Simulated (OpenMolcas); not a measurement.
**A workflow on [CoH11O6]2+ (SMILES [OH][Co+2](<-[OH2])(<-[OH2])(<-[OH2])(<-[OH2])<-[OH2])**

Aim: a series of 11 runs (ROHF/ANO-RCC-MB, CASSCF(6,5)/ANO-RCC-VDZ, CASPT2[IPEA 0](6,5)/ANO-RCC-VDZ, PC-NEVPT2(6,5)/ANO-RCC-VDZ, MC-PDFT[tPBE](6,5)/ANO-RCC-VDZ, SC-NEVPT2(6,5)/ANO-RCC-VDZ) of CoH11O6. 

The results are computed with OpenMolcas 26.06.

1 further run of the same task is left out (it didn't finish).

## (1) The system as given

[CoH11O6]2+: 18 atoms, total charge +2, spin state quintet. SMILES: `[OH][Co+2](<-[OH2])(<-[OH2])(<-[OH2])(<-[OH2])<-[OH2]`. The shape comes from GFN2-xTB, which is rough for such elements, and wasn't checked as a minimum. This is one conformer, not always the lowest.

Some bond lengths: Co1–O2 1.733 Å, Co1–O4 2.122 Å, Co1–O7 2.205 Å, Co1–O10 2.206 Å, Co1–O13 2.194 Å, Co1–O16 2.198 Å, O2–H3 0.959 Å, O4–H5 0.965 Å, O4–H6 0.965 Å, O7–H8 0.965 Å, O7–H9 0.966 Å, O10–H11 0.965 Å, O10–H12 0.966 Å, O13–H14 0.965 Å, O13–H15 0.966 Å, O16–H17 0.966 Å. Some angles: O2–Co1–O4 179.2°, O2–Co1–O7 96.8°, O2–Co1–O10 96.7°, O2–Co1–O13 99.3°, O2–Co1–O16 98.9°, O4–Co1–O7 83.2°, O4–Co1–O10 83.3°, O4–Co1–O13 81.6°, O4–Co1–O16 80.2°, O7–Co1–O10 166.5°.

## (2) A single-point energy at ROHF/ANO-RCC-MB (DKH2) (run 1)

Input file coord.xyz:

```xyz
18

Co     0.019500     0.008600     0.321150
O      0.158150     0.050640     2.047860
H      0.234040     0.044440     3.003850
O     -0.149900    -0.073680    -1.792080
H     -0.286670     0.668210    -2.393920
H     -0.169450    -0.884440    -2.315010
O      2.181280    -0.028070    -0.111890
H      2.836040     0.138310     0.576520
H      2.533340     0.338510    -0.933060
O     -2.184360     0.065670     0.238580
H     -2.711000     0.035220     1.046380
H     -2.691890    -0.390570    -0.445130
O     -0.093160     2.163290    -0.076750
H      0.464540     2.782430     0.410860
H     -0.978340     2.550380    -0.102510
O      0.138680    -2.165900     0.021710
H     -0.340690    -2.800260     0.569470
H      1.039910    -2.502790    -0.066050
```

Input file step1.input:

```
* CoH11O6 Hartree-Fock

&GATEWAY
  Coord
  coord.xyz
  Basis
  ANO-RCC-MB
  Group
  NoSym

&SEWARD

&SCF
  UHF
  Charge
  2
  Spin
  5
  PrOrbitals
  0

&RASSCF
  FileOrb
  $Project.UnaOrb
  Spin
  5
  Nactel
  4 0 0
  Inactive
  40
  Ras2
  4
  OutOrbitals
  Canonical
  OrbListing
  NoCore
```

Launch:

```sh
$ export MOLCAS_MEM=1860
$ pymolcas step1.input > step1.log
```

Standard output (excerpt; [...] marks lines left out):

```text
--- Start Module: gateway ---
[...]
--- Stop Module: gateway /rc=_RC_ALL_IS_WELL_ ---
[...]
      Basis functions           59
[...]
--- Start Module: scf ---
[...]
       Convergence after  50 Iterations
[...]
::    Total SCF energy                              -1846.8344550027
[...]
      Total spin, S                                     2.0005794535
[...]
--- Stop Module: scf /rc=_RC_ALL_IS_WELL_ ---
[...]
--- Start Module: rasscf ---
[...]
      Number of active orbitals                  4
[...]
      Spin quantum number                      2.0
[...]
      Active orbitals                            4
[...]
      Number of CSFs                             1
[...]
      Number of root(s) required                 1
[...]
      Convergence after 72 iterations
[...]
      printout of CI-coefficients larger than  0.05 for root  1
      energy=   -1846.841941
      conf/sym  1111     Coeff  Weight
             1  uuuu   1.00000 1.00000
      Natural orbitals and occupation numbers for root  1
      sym 1:   1.000000   1.000000   1.000000   1.000000
      ************************************************************************************************************************
      *                                                    Final results                                                     *
[...]
::    RASSCF root number  1 Total energy:  -1846.84194138
[...]
      Total electronic charge=   84.000000
      Total            charge=    2.000000
[...]
      Dipole Moment (debye):
      Origin of the operator (angstrom)=    0.0114    0.0041    0.1416
                   X=  2.7678E-02               Y=  4.1914E-02               Z=  2.9864E+00           Total=  2.9868E+00
      Center of Charge (angstrom)
[...]
--- Stop Module: rasscf /rc=_RC_ALL_IS_WELL_ ---
[...]
```

Wall time 25 s (1 thread of Arm Neoverse V2, shared host); peak memory 0.41 GiB.

## (3) The vertical excitations at CASSCF(6,5)/ANO-RCC-VDZ (DKH2, RICD fitting, 5 states averaged) (run 2)

coord.xyz is that of step 2.

Input file step2.inp:

```
* CoH11O6 CASSCF
&gateway
coord
coord.xyz
basis
ANO-RCC-MB
group
NoSym
&seward
&rasscf
fileorb
$CurrDir/step1.RasOrb
alter
2
1 28 40
1 29 41
spin
5
nactel
6 0 0
inactive
39
ras2
5
ciroot
5 5 1
orblisting
Nothing
>>> COPY $Project.RunFile RUNFIL1
>>> COPY $Project.RasOrb INPORB
&gateway
coord
coord.xyz
basis
ANO-RCC-VDZ
group
NoSym
ricd
&seward
>>> COPY $Project.RunFile RUNFIL2
&expbas
&rasscf
fileorb
$Project.ExpOrb
spin
5
nactel
6 0 0
inactive
39
ras2
5
ciroot
5 5 1
orblisting
NoCore
```

Launch:

```sh
$ export MOLCAS_MEM=1860
$ pymolcas step2.inp > step2.log
```

Standard output:

```text
--- Start Module: gateway ---

                                              &GATEWAY

                       available to each process: 1.9 GB of memory, 1 thread

++    Symmetry information:
      ---------------------

                    Character Table for C1

                             E
                    a        1  x, y, xy, Rz, z, xz, Ry, yz, Rx, I
--

++    Basis set information:
      ----------------------

      Basis set label: CO.ANO-RCC...4S3P1D.

      Electronic valence basis set:
      ------------------
      Associated Effective Charge  27.000000 au
      Associated Actual Charge     27.000000 au
      Nuclear Model: Point charge

      Shell  nPrim  nBasis  Cartesian Spherical Contaminant
         s      21       4        X
         p      15       3        X
         d      10       1                 X

      Basis set label: O.ANO-RCC...2S1P.

      Electronic valence basis set:
      ------------------
      Associated Effective Charge   8.000000 au
      Associated Actual Charge      8.000000 au
      Nuclear Model: Point charge

      Shell  nPrim  nBasis  Cartesian Spherical Contaminant
         s      14       2        X
         p       9       1        X

      Basis set label: H.ANO-RCC...1S.

      Electronic valence basis set:
      ------------------
      Associated Effective Charge   1.000000 au
      Associated Actual Charge      1.000000 au
      Nuclear Model: Point charge

      Shell  nPrim  nBasis  Cartesian Spherical Contaminant
         s       8       1        X

      Basis set label: O.ANO-RCC...2S1P.

      Electronic valence basis set:
      ------------------
      Associated Effective Charge   8.000000 au
      Associated Actual Charge      8.000000 au
      Nuclear Model: Point charge

      Shell  nPrim  nBasis  Cartesian Spherical Contaminant
         s      14       2        X
         p       9       1        X

      Basis set label: H.ANO-RCC...1S.

      Electronic valence basis set:
      ------------------
      Associated Effective Charge   1.000000 au
      Associated Actual Charge      1.000000 au
      Nuclear Model: Point charge

      Shell  nPrim  nBasis  Cartesian Spherical Contaminant
         s       8       1        X

      Basis set label: O.ANO-RCC...2S1P.

      Electronic valence basis set:
      ------------------
      Associated Effective Charge   8.000000 au
      Associated Actual Charge      8.000000 au
      Nuclear Model: Point charge

      Shell  nPrim  nBasis  Cartesian Spherical Contaminant
         s      14       2        X
         p       9       1        X

      Basis set label: H.ANO-RCC...1S.

      Electronic valence basis set:
      ------------------
      Associated Effective Charge   1.000000 au
      Associated Actual Charge      1.000000 au
      Nuclear Model: Point charge

      Shell  nPrim  nBasis  Cartesian Spherical Contaminant
         s       8       1        X

      Basis set label: O.ANO-RCC...2S1P.

      Electronic valence basis set:
      ------------------
      Associated Effective Charge   8.000000 au
      Associated Actual Charge      8.000000 au
      Nuclear Model: Point charge

      Shell  nPrim  nBasis  Cartesian Spherical Contaminant
         s      14       2        X
         p       9       1        X

      Basis set label: H.ANO-RCC...1S.

      Electronic valence basis set:
      ------------------
      Associated Effective Charge   1.000000 au
      Associated Actual Charge      1.000000 au
      Nuclear Model: Point charge

      Shell  nPrim  nBasis  Cartesian Spherical Contaminant
         s       8       1        X

      Basis set label: O.ANO-RCC...2S1P.

      Electronic valence basis set:
      ------------------
      Associated Effective Charge   8.000000 au
      Associated Actual Charge      8.000000 au
      Nuclear Model: Point charge

      Shell  nPrim  nBasis  Cartesian Spherical Contaminant
         s      14       2        X
         p       9       1        X

      Basis set label: H.ANO-RCC...1S.

      Electronic valence basis set:
      ------------------
      Associated Effective Charge   1.000000 au
      Associated Actual Charge      1.000000 au
      Nuclear Model: Point charge

      Shell  nPrim  nBasis  Cartesian Spherical Contaminant
         s       8       1        X

      Basis set label: O.ANO-RCC...2S1P.

      Electronic valence basis set:
      ------------------
      Associated Effective Charge   8.000000 au
      Associated Actual Charge      8.000000 au
      Nuclear Model: Point charge

      Shell  nPrim  nBasis  Cartesian Spherical Contaminant
         s      14       2        X
         p       9       1        X

      Basis set label: H.ANO-RCC...1S.

      Electronic valence basis set:
      ------------------
      Associated Effective Charge   1.000000 au
      Associated Actual Charge      1.000000 au
      Nuclear Model: Point charge

      Shell  nPrim  nBasis  Cartesian Spherical Contaminant
         s       8       1        X
--

++    Molecular structure info:
      -------------------------

                    ************************************************
                    **** Cartesian Coordinates / bohr, angstrom ****
                    ************************************************

[... 120 lines left out ...]
      weights                                0.200 0.200 0.200 0.200 0.200
[... 42 lines left out ...]
      Convergence after 76 iterations
[... 10 lines left out ...]
      printout of CI-coefficients larger than  0.05 for root  1
[... 1 line left out ...]
      conf/sym  11111     Coeff  Weight
[... 7 lines left out ...]
      energy=   -1846.818201
[... 7 lines left out ...]
      printout of CI-coefficients larger than  0.05 for root  3
[... 1 line left out ...]
      conf/sym  11111     Coeff  Weight
[... 7 lines left out ...]
      energy=   -1846.739626
[... 6 lines left out ...]
      printout of CI-coefficients larger than  0.05 for root  5
[... 1 line left out ...]
      conf/sym  11111     Coeff  Weight
[... 8 lines left out ...]
      Natural orbitals and occupation numbers for root  2
[... 5 lines left out ...]
      Natural orbitals and occupation numbers for root  4
[... 6 lines left out ...]
      *                                                    Final results                                                     *
[... 6 lines left out ...]
      RASSCF energy for state  5                  -1846.53454622
[... 12 lines left out ...]
::    RASSCF root number  1 Total energy:  -1846.82392396
[... 1 line left out ...]
::    RASSCF root number  3 Total energy:  -1846.80978166
[... 1 line left out ...]
::    RASSCF root number  5 Total energy:  -1846.53454622
[... 34 lines left out ...]
      Dipole Moment (debye):
[... 121 lines left out ...]
      Dipole Moment (debye):
[... 121 lines left out ...]
      Dipole Moment (debye):
[... 120 lines left out ...]
      Dipole Moment (debye):
[... 120 lines left out ...]
      Dipole Moment (debye):
[... 89 lines left out ...]
      Natural orbitals for root   2 are written to the RASORB.2 file
[... 1 line left out ...]
      Natural orbitals for root   4 are written to the RASORB.4 file
[... 1 line left out ...]
      Spin density orbitals for root   1 are written to the SPDORB.1 file
[... 1 line left out ...]
      Spin density orbitals for root   3 are written to the SPDORB.3 file
[... 1 line left out ...]
      Spin density orbitals for root   5 are written to the SPDORB.5 file
[... 331 lines left out ...]
      weights                                0.200 0.200 0.200 0.200 0.200
[... 38 lines left out ...]
      Convergence after 38 iterations
[... 10 lines left out ...]
      printout of CI-coefficients larger than  0.05 for root  1
[... 1 line left out ...]
      conf/sym  11111     Coeff  Weight
[... 7 lines left out ...]
      energy=   -1847.213862
[... 6 lines left out ...]
      printout of CI-coefficients larger than  0.05 for root  3
[... 1 line left out ...]
      conf/sym  11111     Coeff  Weight
[... 5 lines left out ...]
      energy=   -1847.211921
[... 7 lines left out ...]
      printout of CI-coefficients larger than  0.05 for root  5
[... 1 line left out ...]
      conf/sym  11111     Coeff  Weight
[... 8 lines left out ...]
      Natural orbitals and occupation numbers for root  2
[... 5 lines left out ...]
      Natural orbitals and occupation numbers for root  4
[... 6 lines left out ...]
      *                                                    Final results                                                     *
[... 6 lines left out ...]
      RASSCF energy for state  5                  -1847.17729975
[... 12 lines left out ...]
::    RASSCF root number  1 Total energy:  -1847.23709215
[... 1 line left out ...]
::    RASSCF root number  3 Total energy:  -1847.21256413
[... 1 line left out ...]
::    RASSCF root number  5 Total energy:  -1847.17729975
[... 89 lines left out ...]
      Dipole Moment (debye):
[... 132 lines left out ...]
      Dipole Moment (debye):
[... 132 lines left out ...]
      Dipole Moment (debye):
[... 132 lines left out ...]
      Dipole Moment (debye):
[... 94 lines left out ...]
      Von Neumann Entropy (Root   5) =  2.00000

      Mulliken population analysis for root number:  5
      -----------------------------------------------

++    Molecular charges:
      ------------------

      Mulliken charges per centre and basis function type
      ---------------------------------------------------

                CO1     O2      H3      O4      H5      H6      O7      H8      H9      O10     H11     H12
      1s       2.0000  2.0000  0.4669  1.9999  0.4143  0.4115  1.9999  0.4252  0.4372  1.9999  0.4232  0.4387
      2s       2.0000  1.7791  0.0801  1.7652  0.0921  0.0912  1.7776  0.0856  0.0870  1.7773  0.0852  0.0878
      2px      2.0000  1.8593  0.0000  1.9917  0.0000  0.0000  1.6962  0.0000  0.0000  1.7042  0.0000  0.0000
[... 26 lines of this table left out ...]
      N-E      1.6960 -1.0400  0.4530 -0.8172  0.4936  0.4973 -0.7908  0.4892  0.4758 -0.7916  0.4915  0.4735

                O13     H14     H15     O16     H17     H18
      1s       1.9999  0.4312  0.4239  1.9999  0.4320  0.4202
      2s       1.7781  0.0848  0.0880  1.7784  0.0857  0.0876
      2px      1.4587  0.0000  0.0000  1.4868  0.0000  0.0000
[... 26 lines of this table left out ...]
      N-E     -0.7857  0.4840  0.4881 -0.7912  0.4823  0.4921

      Total electronic charge=   84.000000

      Total            charge=    2.000000
--

      Expectation values of various properties for root number:  5
      -----------------------------------------------------------

++    Molecular properties:
      ---------------------

      Charge (e):
                      =    2.0000
      Dipole Moment (debye):
      Origin of the operator (angstrom)=    0.0114    0.0041    0.1416
                   X= -4.5541E-01               Y= -8.3543E-02               Z= -2.8598E+00           Total=  2.8971E+00
      Center of Charge (angstrom)
                     X=   -0.04456149               Y=   -0.00767662               Z=   -0.26229297
      Quadrupole Moment (debye*angstrom):
      Origin of the operator (angstrom)=    0.0114    0.0041    0.1416
                  XX= -1.5318E+01              XY=  1.5452E+00              XZ= -6.9281E-01              YY= -1.9081E+01
                  YZ= -1.8173E-01              ZZ= -2.8507E+01
      In traceless form (debye*angstrom)
                  XX=  8.4764E+00              XY=  2.3178E+00              XZ= -1.0392E+00              YY=  2.8315E+00
                  YZ= -2.7259E-01              ZZ= -1.1308E+01
--

      Mulliken spin population analysis for root number:  5
      ---------------------------------------------------

++    Molecular charges:
      ------------------

      Mulliken spin population per centre and basis function type
      ---------------------------------------------------

                CO1     O2      H3      O4      H5      H6      O7      H8      H9      O10     H11     H12
      1s       0.0000  0.0000 -0.0000  0.0000 -0.0002 -0.0002  0.0000 -0.0005  0.0000  0.0000 -0.0005  0.0000
      2s       0.0000  0.0000  0.0000  0.0000  0.0003  0.0003  0.0023 -0.0003  0.0003  0.0023 -0.0004  0.0004
      2px      0.0000  0.0715  0.0000  0.0030  0.0000  0.0000  0.0109  0.0000  0.0000  0.0109  0.0000  0.0000
[... 24 lines of this table left out ...]
      Total    3.8110  0.1394  0.0000  0.0021  0.0001  0.0001  0.0125 -0.0008  0.0004  0.0122 -0.0009  0.0004

                O13     H14     H15     O16     H17     H18
      1s       0.0000 -0.0003 -0.0001  0.0000 -0.0003 -0.0001
      2s       0.0023 -0.0000  0.0002  0.0022  0.0000  0.0002
      2px      0.0005  0.0000  0.0000  0.0006  0.0000  0.0000
[... 24 lines of this table left out ...]
      Total    0.0122 -0.0003  0.0001  0.0118 -0.0002  0.0001

      Total electronic spin=    4.000000
--

      LoProp population analysis for root number:  5
      -----------------------------------------------

++    LoProp analysis:
      ----------------

++    Static properties:
      ------------------

      LoProp Charges per center

                   CO1      O2       H3       O4       H5       H6       O7       H8       H9       O10
      Nuclear     27.0000   8.0000   1.0000   8.0000   1.0000   1.0000   8.0000   1.0000   1.0000   8.0000
      Electronic -24.6923  -9.0772  -0.6176  -8.7219  -0.6042  -0.6042  -8.7011  -0.6061  -0.6142  -8.7015

      Total        2.3077  -1.0772   0.3824  -0.7219   0.3958   0.3958  -0.7011   0.3939   0.3858  -0.7015

                   H11      H12      O13      H14      H15      O16      H17      H18
      Nuclear      1.0000   1.0000   8.0000   1.0000   1.0000   8.0000   1.0000   1.0000
      Electronic  -0.6057  -0.6145  -8.6995  -0.6088  -0.6109  -8.7011  -0.6084  -0.6108

      Total        0.3943   0.3855  -0.6995   0.3912   0.3891  -0.7011   0.3916   0.3892
--

      Natural Bond Order analysis for root number:  5

++    Natural Bond Order analysis
      ---------------------------
      Based on LoProp computed density
      -------------------------------------------------------------------------------------
      Atom A       Atom B       Bond Order
      -------------------------------------------------------------------------------------
      NBO located      1.018 non-bonded electrons on atom CO1
      NBO located      0.981 non-bonded electrons on atom CO1
      NBO located      0.994 non-bonded electrons on atom CO1
      NBO located      0.999 non-bonded electrons on atom CO1
      NBO located      1.001 non-bonded electrons on atom CO1
      NBO located      1.001 non-bonded electrons on atom CO1
      NBO located      1.000 non-bonded electrons on atom CO1
      NBO located      1.000 non-bonded electrons on atom CO1
      NBO located      1.000 non-bonded electrons on atom CO1
      NBO located      1.000 non-bonded electrons on atom CO1
      NBO located      1.000 non-bonded electrons on atom O2
      NBO located      0.977 non-bonded electrons on atom O2
      NBO located      0.972 non-bonded electrons on atom O2
      NBO located      1.000 non-bonded electrons on atom O4
      NBO located      1.016 non-bonded electrons on atom O4
      NBO located      1.000 non-bonded electrons on atom O7
      NBO located      1.000 non-bonded electrons on atom O10
      NBO located      1.000 non-bonded electrons on atom O13
      NBO located      1.000 non-bonded electrons on atom O16
      The remaining   26.183 electrons are to be considered as diffuse
--

--

      Average orbitals are written to the RASORB file
      Natural orbitals for root   1 are written to the RASORB.1 file
      Natural orbitals for root   2 are written to the RASORB.2 file
      Natural orbitals for root   3 are written to the RASORB.3 file
      Natural orbitals for root   4 are written to the RASORB.4 file
      Natural orbitals for root   5 are written to the RASORB.5 file
      Spin density orbitals for root   1 are written to the SPDORB.1 file
      Spin density orbitals for root   2 are written to the SPDORB.2 file
      Spin density orbitals for root   3 are written to the SPDORB.3 file
      Spin density orbitals for root   4 are written to the SPDORB.4 file
      Spin density orbitals for root   5 are written to the SPDORB.5 file

--- Stop Module: rasscf /rc=_RC_ALL_IS_WELL_ ---
           step2.RasOrb step2.RasOrb.1 step2.RasOrb.2 step2.RasOrb.3 step2.RasOrb.4 step2.RasOrb.5 step2.rasscf.h5 step2.SpdOrb.1 step2.SpdOrb.2 step2.SpdOrb.3 step2.SpdOrb.4
           step2.SpdOrb.5 xmldump
--- Module rasscf spent 15 seconds ---

.##################.
.# Happy landing! #.
.##################.

    Timing: Wall=42.14 User=38.82 System=3.05
```

It took 43 s on 1 thread of Arm Neoverse V2, shared host; peak memory 0.41 GiB.

The roots found:

```
excited state  energy (eV)
            1        0.632
            2        0.667
            3        0.685
            4        1.627
```

Run 3 isn't shown in full; the table further down has it.

(Continued in part 2 of 2.)
